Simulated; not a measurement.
# AuS2: one candidate structure, part 3 of 3

Where does AuS2 go from the start given, AlB2 type (P6/mmm, No. 191)?

DFT PBE, scalar-relativistic, plane waves, PAW.

### Step 5. The relaxation (candidate A)

Input file input.yaml:

```yaml
crystal:
  lattice:
    - [4.6470717716, 0.0, 0.0]
    - [-2.3235358858, 4.0244822074, 0.0]
    - [0.0, 0.0, 2.7970810388]
  atoms:
    - { symbol: S, position: [0.3333333333, 0.6666666667, 0.5] }
    - { symbol: S, position: [0.6666666667, 0.3333333333, 0.5] }
    - { symbol: Au, position: [0.0, 0.0, 0.0] }
basis:
  ecutwfc: 420
kpoints:
  mp_grid: { grid: [12, 12, 16] }
hamiltonian:
  xc: pbe
scf:
  occupations: { method: gaussian, width: 0.1 }
output:
  forces: true
  stress: true
  eigenvalues: true
relax:
  adjacent_minimum: "off"
  f_tol: 0.01
  max_steps: 80
  cell: { stress_tol: 0.05 }
```

Launch:

```bash
dft run input.yaml --threads 1 --pin off --max-ram 2560MiB --backend cpu --events-out ev --progress --plain --runs-dir out
```

The log of the run:

```text
Warning: RAYON_NUM_THREADS=1 ignored (pool sized by the plan → 1); use --threads N
Engine: dft, x86_64-unknown-linux-gnu
Pseudopotentials: kind: paw
Pseudopotential: S, paw, valence charge 6, recommended cutoff 420 eV (normal), S.paw
Pseudopotential: Au, paw, valence charge 19, recommended cutoff 420 eV (normal), Au.paw
Functional definition: PBE
  parameter kappa = 0.804
  parameter beta = 0.06672455060314922
  exchange = pbe_x(kappa = kappa, mu = beta*pi^2/3)
  correlation = pbe_c(beta = beta)
Crystal: 3 atoms, lattice volume = 52.311 Å³
Basis set: ecut = 420 eV, 1011 PW (Γ), exchange–correlation on 64×64×40 points (8 copies of the dense FFT grid, shifted against one another)
Bands: 20, of which v1, the nominal top of the filled ones, is band 16 counted from 1 (15 counted from 0)
Symmetry: 24 space group operations
Space group: P6/mmm (ITA 191), of the structure as read, at distance tolerance 3.7e-5 Å
k-points: 171 of 2304
Non-local potential: S, projectors of the file, l = 0: 2, l = 1: 2, l = 2: 2
Non-local potential: Au, projectors of the file, l = 0: 3, l = 1: 2, l = 2: 2, l = 3: 1
PAW form: soft (Blöchl's): semilocal exchange-correlation on the pseudo side does not see the compensation charge
PAW one-centre angular grid: S, 110 points (default); XC on 64 Gauss nodes
PAW one-centre angular grid: Au, 590 points (default); XC on 64 Gauss nodes
Initial density: superposition of atomic densities (neutral atoms: chi_scale 0, normalization atom), corrected by the library's trained network
Initial wavefunctions: pseudopotential atomic-orbital guess
Functional: x = pbe(κ = 0.804, μ = 0.2195149727645171), c = pbe(β = 0.06672455060314922)
SCF iter   1: F=—  HF=-14950.956178 eV  |F-HF|=—  |Δ(HF+E_count)|=         —  Δρ=5.00e-3  dr2=2.29e-2  ethr=1.77e-3  ⟨swp⟩=5.3  Hψ=15888  notcnv=0
preconditioner: auto → none  [metal: Δε(μ)=0.022 eV  Ē_g=8.753 eV  σ=0.100 eV  W_gap=0.12  n_scr=8 (ndim 8)  ℏωp=24.6 eV  f_vac=0.000  D(μ)=1.09/eV (n_scr^D=6)  sad-step TF]
SCF iter   2: F=—  HF=-14950.954982 eV  |F-HF|=—  |Δ(HF+E_count)|=   1.20e-3  Δρ=3.41e-3  dr2=1.34e-2  ethr=7.39e-5  ⟨swp⟩=1.0  Hψ=4788  notcnv=0
SCF iter   3: F=—  HF=-14950.952259 eV  |F-HF|=—  |Δ(HF+E_count)|=   2.72e-3  Δρ=6.66e-4  dr2=1.41e-4  ethr=4.31e-5  ⟨swp⟩=2.4  Hψ=4690  notcnv=0  defer=2
SCF iter   4: F=—  HF=-14950.952251 eV  |F-HF|=—  |Δ(HF+E_count)|=   7.76e-6  Δρ=1.95e-4  dr2=1.72e-5  ethr=4.53e-7  ⟨swp⟩=2.0  Hψ=5957  notcnv=0  defer=2
SCF iter   5: F=—  HF=-14950.952374 eV  |F-HF|=—  |Δ(HF+E_count)|=   1.23e-4  Δρ=3.17e-5  dr2=2.84e-7  ethr=5.55e-8  ⟨swp⟩=2.6  Hψ=6044  notcnv=0  defer=2
SCF iter   6: F=-14950.952374 eV  HF=-14950.952374 eV  |F-HF|=2.94e-9  |Δ(HF+E_count)|=   1.78e-7  Δρ=4.55e-6  dr2=5.74e-9  ethr=3.23e-10  ⟨swp⟩=5.8  Hψ=15190  notcnv=0
SCF 1 converged in 6 iterations: F = -14950.952374 eV  dr2 = 5.74e-9
relax step   1: F+E_penalty+E_count = -14950.95237424 eV  Δ(F+E_penalty+E_count) = +0.000e0 eV  max|allowed force component| = 7.401e-17 eV/Å  Δτ_max = 0.0000 Å  P = +0.035 GPa  Ω = 52.311 Å³  (6 SCF iters, dr2 threshold 1.00e-7 eV, accepted)
Crystal: 3 atoms, lattice volume = 52.271 Å³
Basis set: ecut = 420 eV, 1023 PW (Γ), exchange–correlation on 64×64×40 points (8 copies of the dense FFT grid, shifted against one another)
Initial density: handed on by an earlier stage of this run
Initial wavefunctions: those handed on with the density
iter 1 solved again at ethr=9.53e-6 eV; its pass at ethr=3.10e-3 eV (dr2=2.95e-3 eV) is discarded
SCF iter   1: F=—  HF=-14950.976848 eV  |F-HF|=—  |Δ(HF+E_count)|=         —  Δρ=2.50e-3  dr2=2.94e-3  ethr=9.53e-6  ⟨swp⟩=1.3  Hψ=21709  notcnv=0
preconditioner: auto → none  [metal: Δε(μ)=0.008 eV  Ē_g=8.782 eV  σ=0.100 eV  W_gap=0.05  n_scr=8 (ndim 8)  ℏωp=24.6 eV  f_vac=0.000  D(μ)=1.21/eV (n_scr^D=6)]
SCF iter   2: F=—  HF=-14950.976093 eV  |F-HF|=—  |Δ(HF+E_count)|=   7.55e-4  Δρ=9.36e-4  dr2=2.31e-4  ethr=9.48e-6  ⟨swp⟩=2.0  Hψ=4850  notcnv=0
SCF iter   3: F=—  HF=-14950.976155 eV  |F-HF|=—  |Δ(HF+E_count)|=   6.22e-5  Δρ=1.89e-4  dr2=5.14e-6  ethr=7.44e-7  ⟨swp⟩=2.5  Hψ=5067  notcnv=0
iter 4 did not close the SCF: its close was put off for the readings that it lacked (scf_convergence_deferred on its scf_iter line)
SCF iter   4: F=-14950.976157 eV  HF=-14950.976157 eV  |F-HF|=1.96e-8  |Δ(HF+E_count)|=   2.08e-6  Δρ=1.13e-5  dr2=5.07e-8  ethr=1.66e-8  ⟨swp⟩=2.1  Hψ=4690  notcnv=0
iter 5 did not close the SCF: its close was put off for the readings that it lacked (scf_convergence_deferred on its scf_iter line)
SCF iter   5: F=-14950.976157 eV  HF=-14950.976157 eV  |F-HF|=1.30e-9  |Δ(HF+E_count)|=   3.63e-9  Δρ=2.33e-6  dr2=2.08e-9  ethr=1.64e-10  ⟨swp⟩=2.3  Hψ=5431  notcnv=0
SCF iter   6: F=-14950.976157 eV  HF=-14950.976157 eV  |F-HF|=2.36e-11  |Δ(HF+E_count)|=  3.40e-10  Δρ=5.65e-7  dr2=8.96e-11  ethr=6.70e-12  ⟨swp⟩=1.4  Hψ=10017  notcnv=0
SCF 2 converged in 6 iterations: F = -14950.976157 eV  dr2 = 8.96e-11
relax step   2: F+E_penalty+E_count = -14950.97615688 eV  Δ(F+E_penalty+E_count) = -2.378e-2 eV  max|allowed force component| = 2.220e-16 eV/Å  Δτ_max = 0.0000 Å  P = +0.367 GPa  Ω = 52.271 Å³  energy of the carried Pulay correction = +3.310e-5 eV  (6 SCF iters, dr2 threshold 3.00e-7 eV, accepted)
Crystal: 3 atoms, lattice volume = 53.229 Å³
iter 1 solved again at ethr=1.95e-5 eV; its pass at ethr=3.10e-3 eV (dr2=6.05e-3 eV) is discarded
SCF iter   1: F=—  HF=-14950.980909 eV  |F-HF|=—  |Δ(HF+E_count)|=         —  Δρ=2.52e-3  dr2=6.07e-3  ethr=1.95e-5  ⟨swp⟩=1.0  Hψ=21272  notcnv=0
preconditioner: auto → none  [metal: Δε(μ)=0.030 eV  Ē_g=8.688 eV  σ=0.100 eV  W_gap=0.16  n_scr=8 (ndim 8)  ℏωp=24.4 eV  f_vac=0.000  D(μ)=1.17/eV (n_scr^D=6)]
SCF iter   2: F=—  HF=-14950.979533 eV  |F-HF|=—  |Δ(HF+E_count)|=   1.38e-3  Δρ=7.88e-4  dr2=3.14e-4  ethr=1.95e-5  ⟨swp⟩=1.7  Hψ=4541  notcnv=0
SCF iter   3: F=—  HF=-14950.979467 eV  |F-HF|=—  |Δ(HF+E_count)|=   6.64e-5  Δρ=1.83e-4  dr2=6.77e-6  ethr=1.01e-6  ⟨swp⟩=2.2  Hψ=4838  notcnv=0
SCF iter   4: F=—  HF=-14950.979525 eV  |F-HF|=—  |Δ(HF+E_count)|=   5.79e-5  Δρ=4.44e-5  dr2=3.93e-7  ethr=2.18e-8  ⟨swp⟩=2.5  Hψ=5221  notcnv=0
iter 5 did not close the SCF: its close was put off for the readings that it lacked (scf_convergence_deferred on its scf_iter line)
SCF iter   5: F=-14950.979525 eV  HF=-14950.979525 eV  |F-HF|=2.38e-9  |Δ(HF+E_count)|=   1.05e-7  Δρ=4.20e-6  dr2=3.93e-9  ethr=1.27e-9  ⟨swp⟩=2.6  Hψ=6422  notcnv=0
SCF iter   6: F=-14950.979525 eV  HF=-14950.979525 eV  |F-HF|=2.18e-11  |Δ(HF+E_count)|=   3.04e-9  Δρ=4.88e-7  dr2=4.56e-11  ethr=1.27e-11  ⟨swp⟩=1.9  Hψ=9664  notcnv=0
the search or the solves at the SCF's close seem to have found levels that the self-consistency loop had missed (the run counts 1). By its estimate they hold under 1e-12 electrons; where the run keeps them, the occupations were computed again with them
SCF 3 converged in 6 iterations: F = -14950.979525 eV  dr2 = 4.56e-11
relax step   3: F+E_penalty+E_count = -14950.97952471 eV  Δ(F+E_penalty+E_count) = -3.368e-3 eV  max|allowed force component| = 1.527e-16 eV/Å  Δτ_max = 0.0000 Å  P = -0.828 GPa  Ω = 53.229 Å³  energy of the carried Pulay correction = -6.978e-5 eV  (6 SCF iters, dr2 threshold 3.00e-7 eV, accepted)
Crystal: 3 atoms, lattice volume = 52.476 Å³
iter 1 solved again at ethr=3.05e-6 eV; its pass at ethr=3.10e-3 eV (dr2=9.45e-4 eV) is discarded
SCF iter   1: F=—  HF=-14950.981057 eV  |F-HF|=—  |Δ(HF+E_count)|=         —  Δρ=8.66e-4  dr2=8.92e-4  ethr=3.05e-6  ⟨swp⟩=1.9  Hψ=18896  notcnv=0
preconditioner: auto → none  [metal: Δε(μ)=0.010 eV  Ē_g=8.742 eV  σ=0.100 eV  W_gap=0.06  n_scr=8 (ndim 8)  ℏωp=24.6 eV  f_vac=0.000  D(μ)=1.12/eV (n_scr^D=6)]
SCF iter   2: F=—  HF=-14950.980879 eV  |F-HF|=—  |Δ(HF+E_count)|=   1.78e-4  Δρ=2.38e-4  dr2=4.62e-5  ethr=2.88e-6  ⟨swp⟩=1.9  Hψ=4326  notcnv=0
SCF iter   3: F=—  HF=-14950.980927 eV  |F-HF|=—  |Δ(HF+E_count)|=   4.77e-5  Δρ=5.99e-5  dr2=1.32e-6  ethr=1.49e-7  ⟨swp⟩=1.9  Hψ=4375  notcnv=0
iter 4 did not close the SCF: its close was put off for the readings that it lacked (scf_convergence_deferred on its scf_iter line)
SCF iter   4: F=-14950.980927 eV  HF=-14950.980927 eV  |F-HF|=1.84e-8  |Δ(HF+E_count)|=   1.84e-7  Δρ=1.38e-5  dr2=4.69e-8  ethr=4.26e-9  ⟨swp⟩=2.4  Hψ=5873  notcnv=0
iter 5 did not close the SCF: its close was put off for the readings that it lacked (scf_convergence_deferred on its scf_iter line)
SCF iter   5: F=-14950.980927 eV  HF=-14950.980927 eV  |F-HF|=5.91e-10  |Δ(HF+E_count)|=   2.73e-8  Δρ=1.72e-6  dr2=6.72e-10  ethr=1.51e-10  ⟨swp⟩=2.0  Hψ=5765  notcnv=0
SCF iter   6: F=-14950.980927 eV  HF=-14950.980927 eV  |F-HF|=1.82e-12  |Δ(HF+E_count)|=  7.19e-10  Δρ=1.30e-7  dr2=5.78e-12  ethr=2.17e-12  ⟨swp⟩=1.0  Hψ=9572  notcnv=0
SCF 4 converged in 6 iterations: F = -14950.980927 eV  dr2 = 5.78e-12
relax step   4: F+E_penalty+E_count = -14950.98092695 eV  Δ(F+E_penalty+E_count) = -1.402e-3 eV  max|allowed force component| = 2.883e-16 eV/Å  Δτ_max = 0.0000 Å  P = +0.398 GPa  Ω = 52.476 Å³  energy of the carried Pulay correction = +2.659e-5 eV  (6 SCF iters, dr2 threshold 3.00e-7 eV, accepted)
Crystal: 3 atoms, lattice volume = 52.669 Å³
iter 1 solved again at ethr=1.82e-7 eV; its pass at ethr=3.10e-3 eV (dr2=5.65e-5 eV) is discarded
SCF iter   1: F=—  HF=-14950.981244 eV  |F-HF|=—  |Δ(HF+E_count)|=         —  Δρ=2.73e-4  dr2=2.58e-5  ethr=1.82e-7  ⟨swp⟩=2.6  Hψ=18638  notcnv=0
preconditioner: auto → none  [metal: Δε(μ)=0.002 eV  Ē_g=8.733 eV  σ=0.100 eV  W_gap=0.01  n_scr=8 (ndim 8)  ℏωp=24.5 eV  f_vac=0.000  D(μ)=1.14/eV (n_scr^D=6)]
SCF iter   2: F=—  HF=-14950.981309 eV  |F-HF|=—  |Δ(HF+E_count)|=   6.42e-5  Δρ=1.10e-4  dr2=2.74e-6  ethr=8.31e-8  ⟨swp⟩=2.4  Hψ=5427  notcnv=0
iter 3 did not close the SCF: its close was put off for the readings that it lacked (scf_convergence_deferred on its scf_iter line)
SCF iter   3: F=-14950.981309 eV  HF=-14950.981309 eV  |F-HF|=8.51e-9  |Δ(HF+E_count)|=   3.68e-8  Δρ=2.32e-5  dr2=1.21e-7  ethr=8.84e-9  ⟨swp⟩=2.5  Hψ=5305  notcnv=0
iter 4 did not close the SCF: its close was put off for the readings that it lacked (scf_convergence_deferred on its scf_iter line)
SCF iter   4: F=-14950.981309 eV  HF=-14950.981309 eV  |F-HF|=1.49e-9  |Δ(HF+E_count)|=   3.39e-8  Δρ=4.70e-6  dr2=5.22e-9  ethr=3.89e-10  ⟨swp⟩=2.4  Hψ=5313  notcnv=0
iter 5 did not close the SCF: its close was put off for the readings that it lacked (scf_convergence_deferred on its scf_iter line)
SCF iter   5: F=-14950.981309 eV  HF=-14950.981309 eV  |F-HF|=1.09e-11  |Δ(HF+E_count)|=   2.61e-9  Δρ=4.42e-7  dr2=5.26e-11  ethr=1.69e-11  ⟨swp⟩=2.7  Hψ=6091  notcnv=0
SCF iter   6: F=-14950.981309 eV  HF=-14950.981309 eV  |F-HF|=3.64e-12  |Δ(HF+E_count)|=  2.55e-11  Δρ=7.02e-8  dr2=1.50e-12  ethr=1.00e-12  ⟨swp⟩=1.0  Hψ=7524  notcnv=0
SCF 5 converged in 6 iterations: F = -14950.981309 eV  dr2 = 1.50e-12
relax step   5: F+E_penalty+E_count = -14950.98130863 eV  Δ(F+E_penalty+E_count) = -3.817e-4 eV  max|allowed force component| = 2.209e-16 eV/Å  Δτ_max = 0.0000 Å  P = -0.004 GPa  Ω = 52.669 Å³  energy of the carried Pulay correction = -1.562e-6 eV  (6 SCF iters, dr2 threshold 3.00e-7 eV, accepted)
Initial wavefunctions: pseudopotential atomic-orbital guess (no wavefunctions were taken with the density)
iter 1 solved again at ethr=2.74e-8 eV; its pass at ethr=3.10e-3 eV (dr2=8.50e-6 eV) is discarded
SCF iter   1: F=—  HF=-14950.981198 eV  |F-HF|=—  |Δ(HF+E_count)|=         —  Δρ=1.12e-4  dr2=3.52e-7  ethr=2.74e-8  ⟨swp⟩=3.1  Hψ=25342  notcnv=0
preconditioner: auto → none  [metal: Δε(μ)=0.002 eV  Ē_g=8.732 eV  σ=0.100 eV  W_gap=0.01  n_scr=8 (ndim 8)  ℏωp=24.5 eV  f_vac=0.000  D(μ)=1.14/eV (n_scr^D=6)]
SCF iter   2: F=—  HF=-14950.981294 eV  |F-HF|=—  |Δ(HF+E_count)|=   9.65e-5  Δρ=5.51e-5  dr2=7.07e-8  ethr=1.14e-9  ⟨swp⟩=2.5  Hψ=5751  notcnv=0
SCF iter   3: F=—  HF=-14950.981301 eV  |F-HF|=—  |Δ(HF+E_count)|=   7.20e-6  Δρ=4.47e-6  dr2=7.51e-10  ethr=2.28e-10  ⟨swp⟩=2.7  Hψ=6008  notcnv=0
iter 4 did not close the SCF: its close was put off for the readings that it lacked (scf_convergence_deferred on its scf_iter line)
SCF iter   4: F=-14950.981301 eV  HF=-14950.981301 eV  |F-HF|=4.84e-10  |Δ(HF+E_count)|=   4.71e-8  Δρ=5.52e-7  dr2=2.92e-11  ethr=2.42e-12  ⟨swp⟩=2.5  Hψ=5691  notcnv=0
iter 5 did not close the SCF: its close was put off for the readings that it lacked (scf_convergence_deferred on its scf_iter line)
SCF iter   5: F=-14950.981301 eV  HF=-14950.981301 eV  |F-HF|=5.46e-12  |Δ(HF+E_count)|=  4.87e-10  Δρ=6.79e-8  dr2=1.12e-12  ethr=1.00e-12  ⟨swp⟩=1.0  Hψ=3420  notcnv=0
iter 6 did not close the SCF: its close was put off for the readings that it lacked (scf_convergence_deferred on its scf_iter line)
SCF iter   6: F=-14950.981301 eV  HF=-14950.981301 eV  |F-HF|=1.82e-12  |Δ(HF+E_count)|=  1.82e-12  Δρ=1.69e-8  dr2=1.01e-13  ethr=1.00e-12  ⟨swp⟩=1.0  Hψ=3420  notcnv=0
iter 7 did not close the SCF: its close was put off for the readings that it lacked (scf_convergence_deferred on its scf_iter line)
SCF iter   7: F=-14950.981301 eV  HF=-14950.981301 eV  |F-HF|=3.64e-12  |Δ(HF+E_count)|=  1.82e-12  Δρ=3.21e-9  dr2=9.15e-16  ethr=1.00e-12  ⟨swp⟩=1.0  Hψ=3420  notcnv=0
SCF iter   8: F=-14950.981301 eV  HF=-14950.981301 eV  |F-HF|=1.82e-12  |Δ(HF+E_count)|=  1.82e-12  Δρ=2.94e-10  dr2=1.58e-17  ethr=1.00e-12  ⟨swp⟩=2.4  Hψ=9959  notcnv=0
SCF 6 converged in 8 iterations: F = -14950.981301 eV  dr2 = 1.58e-17
relax step   6: F+E_penalty+E_count = -14950.98130148 eV  Δ(F+E_penalty+E_count) = +7.147e-6 eV  max|allowed force component| = 2.209e-16 eV/Å  Δτ_max = 0.0000 Å  P = -0.003 GPa  Ω = 52.669 Å³  stress off target by 2.89e-3 GPa  SCF on the basis re-selected at this cell (its energy is not comparable with the rows above)  (8 SCF iters)
basis re-selected at this cell: Δ(F+E_penalty+E_count) = +7.147e-6 eV, ΔP = +0.001 GPa vs the last step (what re-selecting the basis moved, of the pressure what is left beyond the Pulay correction that the steps carried, after the strain that the cell walked since its last selection, with what the two solves' SCF thresholds leave and, on support functions, any second-order correction that the steps lacked; it is no measure of the basis error at this ecutwfc). This SCF's stress stands 2.89e-3 GPa from its target on what of the cell is left free (relax.cell.stress_tol is 5.00e-2 GPa) and its largest allowed force component is 2.21e-16 eV/Å (relax.f_tol is 1.00e-2 eV/Å): within both
SCF converged after 8 iterations
Free energy (F): -14950.981301 eV
Harris-Foulkes:  -14950.981301 eV  (|F-HF|=1.82e-12)
Internal energy: -14950.975605 eV  (E = F + TS)
E sigma→0 (E₀):  -14950.978453 eV
Entropy (-TS):   -0.005696 eV (-1.899 meV/atom)
Fermi energy:    11.876176 eV
--- Per-component energies (eV) ---
  E_band       = -300.917041
  E_kinetic    = 811.607083
  E_local      = -2780.482316  (includes V_loc(G=0)·N_el)
  E_nonlocal   = 134.736509
  E_hartree    = 1175.594147
  E_xc         = -418.537062
  E_vxc        = -445.287319  (∫ρ·V_xc dr)
  E_paw        = -10907.758298  (= ΣΔE_a)
  E_vpaw       = -372.680726  (= ΣTr[D̂ρ^β])
  E_aug_tail   = 0.001435  (compensation charges beyond the density's cutoff)
  E_ewald      = -2966.137102
  E_smearing   = -0.005696  (= −TS)
  E_closure    = -0.000000  (closes the sum)
  Σ components = -14950.981301   (vs F -14950.981301, Δ=0.00e0)
--- Forces (eV/Å), atoms counted from 1 ---
  atom   1  S     -0.00000000    -0.00000000     0.00000000
  atom   2  S      0.00000000     0.00000000    -0.00000000
  atom   3  Au     0.00000000     0.00000000     0.00000000
  max |Σ_I F_I| component: 4.63e-18 eV/Å
--- Stress (GPa, compression-positive) ---
       -0.002890       0.000000       0.000000
        0.000000      -0.002890       0.000000
        0.000000       0.000000      -0.002098
  P = ⅓ Tr σ = -0.0026 GPa (-0.026 kbar)
--- Band table (eV; the first three rows and the last of 171) ---
  k-point 0: bands = ["-93.1148", "-44.5640", "-44.5431", "-44.5431", "-3.7271", "-0.2895", "5.4984", "5.4984", "5.7377", "9.2648", "9.2648", "9.4651", "9.4651", "10.0005", "10.0005", "10.6191", "13.1091", "14.8251", "19.6672", "19.6672"]
  k-point 1: bands = ["-93.1144", "-44.5735", "-44.5422", "-44.5422", "-3.6647", "-0.2316", "5.5542", "5.5542", "5.8788", "8.8756", "8.8756", "9.8515", "9.8515", "9.9898", "9.9898", "10.5658", "12.7018", "14.4346", "19.7247", "19.7247"]
  k-point 2: bands = ["-93.1132", "-44.6005", "-44.5398", "-44.5398", "-3.4799", "-0.0603", "5.7198", "5.7198", "6.2866", "8.4015", "8.4015", "9.9534", "9.9534", "10.2381", "10.3293", "10.3293", "11.9918", "13.4639", "19.8624", "19.8624"]
  k-point 170: bands = ["-93.1037", "-44.8102", "-44.5208", "-44.5208", "-0.0801", "-0.0801", "5.9789", "5.9789", "7.1216", "7.1285", "7.1285", "8.9314", "9.0115", "9.0115", "11.4215", "11.4215", "13.7261", "14.1371", "15.6415", "18.0318"]
--- Relaxed structure (5 steps of the walk, 5 accepted, 1 SCFs on fresh bases) ---
  F+E_penalty+E_count = -14950.98130148 eV   max|allowed force component| = 2.209e-16 eV/Å   (the final SCF, on the basis selected at the relaxed cell)
  cell:  # Å, volume = 52.6690 Å³
    - [4.743450134463353, -1.0210423761729458e-32, -1.0968228650295317e-33]
    - [-2.3717250672316763, 4.107948318029976, -2.4911932541002914e-33]
    - [-1.56042474069826e-33, -2.1125750335607214e-33, 2.7029334457775254]
  atoms:
    - { symbol: S, position: [0.3333333333333333, 0.6666666666666666, 0.5] }
    - { symbol: S, position: [0.6666666666666666, 0.3333333333333333, 0.5] }
    - { symbol: Au, position: [4.828071850101946e-34, 2.4725262861605604e-34, -1.1428016145410163e-34] }
```

Run time: 30 s. Hardware: 1 thread of Intel Xeon 6975P-C (Granite Rapids), shared host; peak memory 0.49 GiB.

Step by step:

```
step  E - E(step 1) (eV/cell)  largest force component (eV/Å)  pressure (GPa)  volume (Å³)
   1                   0.0000                          0.0000            0.03        52.31
   2                  -0.0238                          0.0000            0.37        52.27
   3                  -0.0272                          0.0000           -0.83        53.23
   4                  -0.0286                          0.0000            0.40        52.48
   5                  -0.0289                          0.0000            0.00        52.67
   6                  -0.0289                          0.0000            0.00        52.67
```

Step 1 is the start. Step 6 repeats the geometry before it on a plane-wave basis chosen anew for that cell, so its energy need not be comparable with the rows above.

|  | before | after | change |
| --- | --- | --- | --- |
| a (Å) | 4.647 | 4.743 | +2.1 % |
| b (Å) | 4.647 | 4.743 | +2.1 % |
| c (Å) | 2.797 | 2.703 | -3.4 % |
| volume (Å³/atom) | 17.44 | 17.56 | +0.7 % |
| shortest distance (Å) | 2.683 | 2.703 | +0.7 % |
| space group (0.01 Å) | P6/mmm | P6/mmm | same |

Forces and stress were held to the start's 24 operations: a distortion of lower symmetry was not tested.

### Step 6. What came out

What follows sums up all 3 parts.

Formation energies count from the elements, computed with the same settings in runs not shown here.

Rows marked E are candidates relaxed earlier by the same steps.

```
candidate                        start  space group at the end  atoms  volume (Å³/atom)  energy above the lowest (meV/atom)  gap on the mesh (eV)  formation energy (eV/atom)
       E1    CaCl2 type (Pnnm, No. 58)                    Pnnm      6             23.66                                 0.0                  0.00                      +0.065
        A  AlB2 type (P6/mmm, No. 191)                  P6/mmm      3             17.56                               757.4                  0.00                      +0.822
```

**Reading.** The lowest is E1, in Pnnm; A follows 757 meV/atom higher. The ranking holds among these candidates alone. The lowest formation energy here, +0.06 eV/atom, is positive, so the elements lie lower than the structures tried; another structure of the compound can lie lower. Spin-orbit coupling is left out for Au. Spin polarisation is off in the runs that give these values; a magnetic solution could lie lower.
